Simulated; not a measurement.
# KCmS2: the cost of one run

Method: DFT PBE, scalar-relativistic, plane waves, PAW.

3 further runs of the same task are left out: 3 that didn't finish.

### 1 The starting structure

Symmetry: R-3m, No. 166, trigonal system. The conventional cell has a = 4.139 Å, b = 4.139 Å, c = 22.104 Å, α = 90.00°, β = 90.00°, γ = 120.00°. K (site symmetry -3m) is surrounded by 6 S at 3.24 Å. Cm (site symmetry -3m) has 6 S at 2.82 Å as nearest neighbours. Around S (site symmetry 3m) lie 3 Cm at 2.82 Å and 3 K at 3.24 Å.

Coordinates:

```
K Cm S
1.0
     2.07007    1.19727    7.36839
    -2.07007    1.19727    7.36839
     0.00000   -4.77314   14.73419
K Cm S
2 2 4
Direct
  0.50000 0.50000 0.25000
  0.50000 0.50000 0.75000
  0.00000 0.00000 0.00000
  0.00000 0.00000 0.50000
  0.26500 0.26500 0.13312
  0.73500 0.73500 0.36688
  0.26500 0.26500 0.63312
  0.73500 0.73500 0.86688
```

This cell comes from an earlier session at PBE: 27.331 Å³/atom at 0.00 GPa, on a 6×6×3 mesh. The large moments point both ways and cancel.

The changes: atom 3 (S) moved 0.2 Å along z.

### 2 Atom 3 (S) moved 0.2 Å along z

Contents of input.yaml:

```yaml
crystal:
  lattice:
    - [2.0700682679, 1.1972662831, 7.3683879635]
    - [-2.0700682679, 1.1972662831, 7.3683879635]
    - [0.0, -4.7731373636, 14.7341936169]
  atoms:
    - { symbol: K, position: [0.5000000074, 0.5000000074, 0.2499999906] }
    - { symbol: Cm, position: [0.0, 0.0, 0.0], spin: 7.27 }
    - { symbol: S, position: [0.2740400091, 0.2740400091, 0.1376533963] }
    - { symbol: S, position: [0.7349981315, 0.7349981315, 0.3668807476] }
    - { symbol: K, position: [0.4999999926, 0.4999999926, 0.7500000094] }
    - { symbol: Cm, position: [0.0, 0.0, 0.5], spin: -7.27 }
    - { symbol: S, position: [0.2650018685, 0.2650018685, 0.6331192524] }
    - { symbol: S, position: [0.734998127, 0.734998127, 0.8668807517] }
basis:
  ecutwfc: 420
  ecutrho_ratio: 4
kpoints:
  mp_grid: { grid: [6, 6, 3] }
hamiltonian:
  xc: pbe
scf:
  occupations: { method: gaussian, width: 0.05 }
  lower_state_search: "off"
output:
  forces: true
  stress: true
  eigenvalues: true
  populations: true
  write_density: true
  write_potential: true
  elf: true
  volumetric_format: npy
magnetization:
  spin_polarized: true
checkpoint:
  read: start.run
  write: ck
  compress: false
  write_wavefunctions: false
  write_every: 100000
```

start.run holds the converged state of the cell before the atoms were moved.

On the command line:

```sh
$ dft run input.yaml --threads 2 --pin off --max-ram 3072MiB --backend cpu --events-out ev --progress --plain --runs-dir out
```

What time and memory should one allow on 2 threads of Arm Neoverse V1, shared host?

About 61 s, with a peak of 0.88 GiB.
